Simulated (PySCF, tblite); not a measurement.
# C9H20O9S, a solvent cluster: NMR shifts and interaction energy, part 2 of 4

tblite 0.8.0 and PySCF 2.14.0. Atoms count from 0, parts from 1.

## 3. Shielding tensors: PBE0/pcSseg-1

Job settings and geometry (Å):

```
{"job": {"kind": "nmr", "xc": "PBE0", "basis": "pcSseg-1"}, "charge": 0, "multiplicity": 1, "parts": [{"atoms": "0-2", "charge": 0, "multiplicity": 1}, {"atoms": "3-14", "charge": 0, "multiplicity": 1}, {"atoms": "15-26", "charge": 0, "multiplicity": 1}, {"atoms": "27-38", "charge": 0, "multiplicity": 1}]}
S     -0.387417    -1.208665     0.764641
H     -1.251114    -1.408308    -0.222296
H      0.224609    -2.371226     0.552347
C     -3.670371    -3.069354     2.761576
O     -3.531645    -3.185357     1.349597
C     -2.539238    -3.962197     0.926266
O     -1.756823    -4.541777     1.631400
O     -2.558139    -3.988193    -0.402906
C     -1.580925    -4.820840    -1.033243
H     -4.082415    -3.993380     3.173297
H     -4.355342    -2.241322     2.924164
H     -2.701867    -2.864272     3.222882
H     -1.740249    -5.861917    -0.746677
H     -0.574767    -4.512686    -0.744742
H     -1.734122    -4.687240    -2.100796
C     -2.566285    -7.014405     3.407419
O     -3.766893    -6.595453     2.762533
C     -3.786043    -6.692787     1.437039
O     -2.925997    -7.175329     0.751529
O     -4.938615    -6.182823     0.998648
C     -5.142989    -6.169568    -0.410412
H     -2.231669    -7.973173     3.005320
H     -2.813078    -7.100067     4.462387
H     -1.788784    -6.263479     3.251469
H     -4.584156    -6.980786    -0.881226
H     -4.812693    -5.211063    -0.816047
H     -6.212475    -6.295229    -0.569885
C      3.295086    -2.560885     1.354765
O      3.057409    -3.905638     1.757640
C      2.013684    -4.513538     1.203310
O      1.284873    -4.018718     0.376649
O      1.914774    -5.738859     1.685535
C      0.827048    -6.526816     1.197961
H      3.257021    -2.472535     0.267285
H      4.286789    -2.310520     1.723298
H      2.551178    -1.896045     1.795307
H      0.951140    -6.725146     0.131690
H     -0.120901    -6.013154     1.361834
H      0.864845    -7.453916     1.761852
```

Level: GIAO PBE0/pcSseg-1 NMR shielding, non-relativistic, gas phase.

Output:

```text
coarse grid: 33576 points
cycle   1  E = -1428.1665344445  dE =  3.078e+00  |g| = 1.627e+00  |ddm| = 5.258e+00
cycle   2  E = -1427.4673327105  dE =  6.992e-01  |g| = 2.590e+00  |ddm| = 2.219e+00
cycle   3  E = -1428.5981072633  dE = -1.131e+00  |g| = 4.228e-01  |ddm| = 1.538e+00
cycle   4  E = -1428.6284191228  dE = -3.031e-02  |g| = 1.361e-01  |ddm| = 3.398e-01
cycle   5  E = -1428.6314763462  dE = -3.057e-03  |g| = 2.060e-02  |ddm| = 7.476e-02
cycle   6  E = -1428.6315639117  dE = -8.757e-05  |g| = 6.018e-03  |ddm| = 2.209e-02
cycle   7  E = -1428.6315691991  dE = -5.287e-06  |g| = 2.863e-03  |ddm| = 5.331e-03
final grid: 320936 points
cycle   8  E = -1428.8425850762  dE = -9.081e-05  |g| = 2.360e-02  |ddm| = 4.598e-02
cycle   9  E = -1428.8424979318  dE =  8.714e-05  |g| = 3.277e-02  |ddm| = 2.802e-02
cycle  10  E = -1428.8426817164  dE = -1.838e-04  |g| = 3.090e-03  |ddm| = 1.670e-02
cycle  11  E = -1428.8426834479  dE = -1.731e-06  |g| = 7.411e-04  |ddm| = 2.170e-03
cycle  12  E = -1428.8426835351  dE = -8.722e-08  |g| = 2.348e-04  |ddm| = 5.683e-04
cycle  13  E = -1428.8426835454  dE = -1.035e-08  |g| = 5.114e-05  |ddm| = 1.638e-04
cycle  14  E = -1428.8426835459  dE = -4.743e-10  |g| = 1.807e-05  |ddm| = 4.872e-05
converged SCF energy = -1428.8426835459

GIAO shielding tensors (ppm)
atom      isotropic    diamagn.    paramagn.     s11        s22        s33       span
  0 S      742.596    1071.133    -328.537    625.253    679.007    923.530    298.278
  1 H       31.169      45.304     -14.134     24.017     28.836     40.655     16.638
  2 H       27.858      46.179     -18.321     16.425     22.781     44.370     27.945
  3 C      130.697     250.978    -120.281    101.391    110.812    179.886     78.495
  4 O      185.378     409.663    -224.286     33.084    233.867    289.182    256.098
  5 C       21.527     259.725    -238.198    -63.435     57.220     70.796    134.231
  6 O       25.553     414.123    -388.570   -120.961   -109.548    307.166    428.127
  7 O      188.377     410.223    -221.845     41.830    231.548    291.754    249.925
  8 C      130.076     255.328    -125.252    101.153    109.243    179.830     78.678
  9 H       27.673      31.120      -3.447     22.644     28.054     32.321      9.678
 10 H       27.979      34.418      -6.439     24.093     25.420     34.423     10.330
 11 H       27.407      39.018     -11.611     23.924     26.425     31.872      7.948
 12 H       27.095      34.656      -7.560     23.309     27.392     30.585      7.275
 13 H       26.265      41.246     -14.980     22.279     24.176     32.342     10.063
 14 H       28.244      36.006      -7.762     24.948     25.955     33.829      8.880
 15 C      130.477     241.499    -111.023    100.139    111.553    179.738     79.599
 16 O      186.943     392.890    -205.948     40.886    233.121    286.821    245.935
 17 C       22.084     250.459    -228.376    -63.848     54.389     75.711    139.560
 18 O       34.956     400.889    -365.932   -119.065   -104.493    328.427    447.491
 19 O      189.304     393.235    -203.931     40.328    234.905    292.680    252.352
 20 C      131.590     241.594    -110.004     98.674    112.977    183.120     84.446
 21 H       27.542      20.322       7.220     24.617     25.336     32.673      8.057
 22 H       28.032      22.690       5.342     23.780     26.216     34.100     10.320
 23 H       27.071      34.223      -7.152     22.070     27.875     31.268      9.198
 24 H       27.176      23.415       3.760     24.207     25.545     31.776      7.569
 25 H       27.729      34.535      -6.806     22.508     28.998     31.681      9.172
 26 H       28.013      21.112       6.900     23.329     25.835     34.874     11.546
 27 C      129.886     259.945    -130.059    101.831    109.268    178.559     76.729
 28 O      188.172     393.022    -204.850     43.174    231.106    290.237    247.062
 29 C       20.597     259.003    -238.406    -56.542     53.020     65.312    121.854
 30 O       34.879     415.745    -380.866   -101.242    -87.616    293.496    394.737
 31 O      185.972     391.566    -205.594     40.332    234.531    283.053    242.721
 32 C      128.021     248.099    -120.079     98.938    106.288    178.835     79.897
 33 H       27.491      39.098     -11.607     24.343     26.004     32.126      7.783
 34 H       27.872      32.739      -4.866     23.382     26.167     34.068     10.685
 35 H       28.057      42.069     -14.012     23.317     27.997     32.857      9.540
 36 H       27.880      29.188      -1.308     24.493     26.897     32.249      7.756
 37 H       25.687      35.416      -9.728     20.082     23.514     33.466     13.384
 38 H       27.866      24.617       3.248     23.686     27.298     32.612      8.927

== part 1 alone, relaxed ==
coarse grid: 2864 points
cycle   1  E = -399.2102470670  dE = -6.646e-02  |g| = 1.648e-01  |ddm| = 1.346e+00
cycle   2  E = -399.2139249844  dE = -3.678e-03  |g| = 1.500e-01  |ddm| = 4.194e-01
cycle   3  E = -399.2202333653  dE = -6.308e-03  |g| = 1.087e-02  |ddm| = 1.886e-01
cycle   4  E = -399.2202446352  dE = -1.127e-05  |g| = 1.085e-03  |ddm| = 5.964e-03
cycle   5  E = -399.2202448590  dE = -2.238e-07  |g| = 3.684e-04  |ddm| = 1.254e-03
final grid: 22496 points
cycle   6  E = -399.2279852586  dE = -4.951e-06  |g| = 2.488e-03  |ddm| = 1.004e-02
cycle   7  E = -399.2279855951  dE = -3.365e-07  |g| = 2.112e-03  |ddm| = 5.132e-03
cycle   8  E = -399.2279865284  dE = -9.333e-07  |g| = 3.540e-05  |ddm| = 2.412e-03
cycle   9  E = -399.2279865287  dE = -3.417e-10  |g| = 1.478e-05  |ddm| = 5.284e-05
converged SCF energy = -399.2279865287

GIAO shielding tensors (ppm)
atom      isotropic    diamagn.    paramagn.     s11        s22        s33       span
  0 S      732.361    1055.778    -323.417    604.661    674.847    917.574    312.913
  1 H       30.936      30.036       0.900     24.130     26.650     42.028     17.898
  2 H       30.935      30.034       0.901     24.129     26.649     42.026     17.897

== part 2 alone, relaxed ==
coarse grid: 10240 points
cycle   1  E = -342.9732484992  dE =  1.020e+00  |g| = 9.508e-01  |ddm| = 2.904e+00
cycle   2  E = -342.7305168907  dE =  2.427e-01  |g| = 1.519e+00  |ddm| = 1.244e+00
cycle   3  E = -343.1216668941  dE = -3.912e-01  |g| = 2.387e-01  |ddm| = 8.502e-01
cycle   4  E = -343.1311832295  dE = -9.516e-03  |g| = 7.798e-02  |ddm| = 1.795e-01
cycle   5  E = -343.1321822401  dE = -9.990e-04  |g| = 1.021e-02  |ddm| = 3.890e-02
cycle   6  E = -343.1322039033  dE = -2.166e-05  |g| = 2.803e-03  |ddm| = 9.239e-03
cycle   7  E = -343.1322054444  dE = -1.541e-06  |g| = 4.335e-04  |ddm| = 1.935e-03
final grid: 99480 points
cycle   8  E = -343.1996092442  dE = -1.573e-05  |g| = 1.398e-02  |ddm| = 1.853e-02
cycle   9  E = -343.1995806864  dE =  2.856e-05  |g| = 1.909e-02  |ddm| = 1.555e-02
cycle  10  E = -343.1996430938  dE = -6.241e-05  |g| = 1.177e-03  |ddm| = 9.105e-03
cycle  11  E = -343.1996433436  dE = -2.498e-07  |g| = 2.891e-04  |ddm| = 6.966e-04
cycle  12  E = -343.1996433552  dE = -1.155e-08  |g| = 1.467e-04  |ddm| = 2.492e-04
cycle  13  E = -343.1996433592  dE = -4.038e-09  |g| = 1.876e-05  |ddm| = 9.149e-05
cycle  14  E = -343.1996433593  dE = -6.378e-11  |g| = 5.107e-06  |ddm| = 1.714e-05
converged SCF energy = -343.1996433593

GIAO shielding tensors (ppm)
atom      isotropic    diamagn.    paramagn.     s11        s22        s33       span
  0 C      130.655     244.296    -113.641    102.389    109.916    179.660     77.271
  1 O      192.988     398.476    -205.488     49.358    230.747    298.859    249.502
  2 C       22.477     250.361    -227.884    -63.227     51.195     79.464    142.691
  3 O       26.880     402.829    -375.949   -121.411   -115.181    317.231    438.642
  4 O      192.823     398.462    -205.639     49.246    230.454    298.770    249.524
  5 C      130.612     244.270    -113.658    102.446    109.852    179.537     77.091
  6 H       27.588      29.084      -1.496     24.129     25.707     32.927      8.798
  7 H       27.908      27.969      -0.061     24.014     26.198     33.512      9.499
  8 H       27.942      28.878      -0.936     24.154     25.690     33.983      9.829
  9 H       27.923      28.895      -0.972     24.178     25.674     33.916      9.739
 10 H       27.628      29.069      -1.442     24.162     25.681     33.040      8.878
 11 H       27.906      27.962      -0.056     24.020     26.197     33.502      9.481
```

Run time: 4 min. Hardware: 1 thread of Intel Xeon 6975P-C, shared host; peak memory 3.5 GiB.

The references, computed at this level on geometries of the same kind, shield at (ppm): ¹H TMS 31.72, ¹³C TMS 186.9, ¹⁷O H2O 336.1, ³³S CS2 504. Their shielding less the atom's gives the shift. The references are single molecules in the gas phase, so shifts against H2O, NH3, PH3, H3PO4 or CFCl3 are not on the usual liquid scales and can be off by tens of ppm.

```tsv
atoms	environment	σ (ppm)	δ (ppm)
C29	carbon bonded to 3 O	20.6	166.3
C5	carbon bonded to 3 O	21.5	165.4
C17	carbon bonded to 3 O	22.1	164.8
C32	carbon bonded to O, 3 H	128.0	58.9
C27	carbon bonded to O, 3 H	129.9	57.0
C8	carbon bonded to O, 3 H	130.1	56.8
C15	carbon bonded to O, 3 H	130.5	56.4
C3	carbon bonded to O, 3 H	130.7	56.2
C20	carbon bonded to O, 3 H	131.6	55.3
H37	hydrogen on a carbon bonded to O	25.69	6.03
H13	hydrogen on a carbon bonded to O	26.27	5.45
H23	hydrogen on a carbon bonded to O	27.07	4.65
H12	hydrogen on a carbon bonded to O	27.10	4.62
H24	hydrogen on a carbon bonded to O	27.18	4.54
H11	hydrogen on a carbon bonded to O	27.41	4.31
H33	hydrogen on a carbon bonded to O	27.49	4.23
H21	hydrogen on a carbon bonded to O	27.54	4.18
H9	hydrogen on a carbon bonded to O	27.67	4.04
H25	hydrogen on a carbon bonded to O	27.73	3.99
H2	hydrogen on a sulfur	27.86	3.86
H38	hydrogen on a carbon bonded to O	27.87	3.85
H34	hydrogen on a carbon bonded to O	27.87	3.84
H36	hydrogen on a carbon bonded to O	27.88	3.84
H10	hydrogen on a carbon bonded to O	27.98	3.74
H26	hydrogen on a carbon bonded to O	28.01	3.70
H22	hydrogen on a carbon bonded to O	28.03	3.68
H35	hydrogen on a carbon bonded to O	28.06	3.66
H14	hydrogen on a carbon bonded to O	28.24	3.47
H1	hydrogen on a sulfur	31.17	0.55
S0	sulfur bonded to 2 H	743	-239
O6	oxygen bonded to C	25.6	310.5
O30	oxygen bonded to C	34.9	301.2
O18	oxygen bonded to C	35.0	301.1
O4	oxygen bonded to 2 C	185.4	150.7
O31	oxygen bonded to 2 C	186.0	150.1
O16	oxygen bonded to 2 C	186.9	149.1
O28	oxygen bonded to 2 C	188.2	147.9
O7	oxygen bonded to 2 C	188.4	147.7
O19	oxygen bonded to 2 C	189.3	146.8
```

Charges from the same density, by scheme (e):

```tsv
atoms	Mulliken	IAO	Hirshfeld	ESP fit
S0	-0.35	-0.26	-0.14	-0.41
C3	-0.05	-0.21	-0.04	-0.02
O4	-0.46	-0.33	-0.11	-0.38
C5	0.75	0.66	0.26	0.82
O6	-0.50	-0.52	-0.23	-0.43
O7	-0.47	-0.34	-0.10	-0.42
C8	-0.10	-0.22	-0.04	0.05
C15	-0.06	-0.21	-0.04	0.00
O16	-0.46	-0.33	-0.10	-0.43
C17	0.73	0.66	0.26	0.96
O18	-0.48	-0.52	-0.25	-0.58
O19	-0.46	-0.34	-0.11	-0.43
C20	-0.06	-0.22	-0.03	0.00
C27	-0.05	-0.21	-0.03	-0.30
O28	-0.45	-0.33	-0.11	-0.37
C29	0.75	0.67	0.28	1.05
O30	-0.52	-0.52	-0.23	-0.54
O31	-0.45	-0.32	-0.11	-0.54
C32	-0.09	-0.21	-0.03	0.15
```

Mayer bond orders: C3–O4 0.87, O4–C5 1.10, C5–O6 1.81, C5–O7 1.09, O7–C8 0.85, C15–O16 0.86, O16–C17 1.09, C17–O18 1.86, C17–O19 1.09, O19–C20 0.87, C27–O28 0.87, O28–C29 1.12, C29–O30 1.77, C29–O31 1.15, O31–C32 0.85.

What binding changes (parts relaxed alone, same level, their own basis):

```tsv
atom	σ alone (ppm)	σ in the cluster	shift on binding (ppm)
S0	732.36	742.60	-10.24
O18	26.88	34.96	-8.08
O30	26.88	34.88	-8.00
O4	192.99	185.38	+7.61
O31	192.82	185.97	+6.85
H2	30.93	27.86	+3.08
H37	27.63	25.69	+1.94
H13	27.63	26.27	+1.36
H23	27.94	27.07	+0.87
```

(Continued in part 3 of 4.)
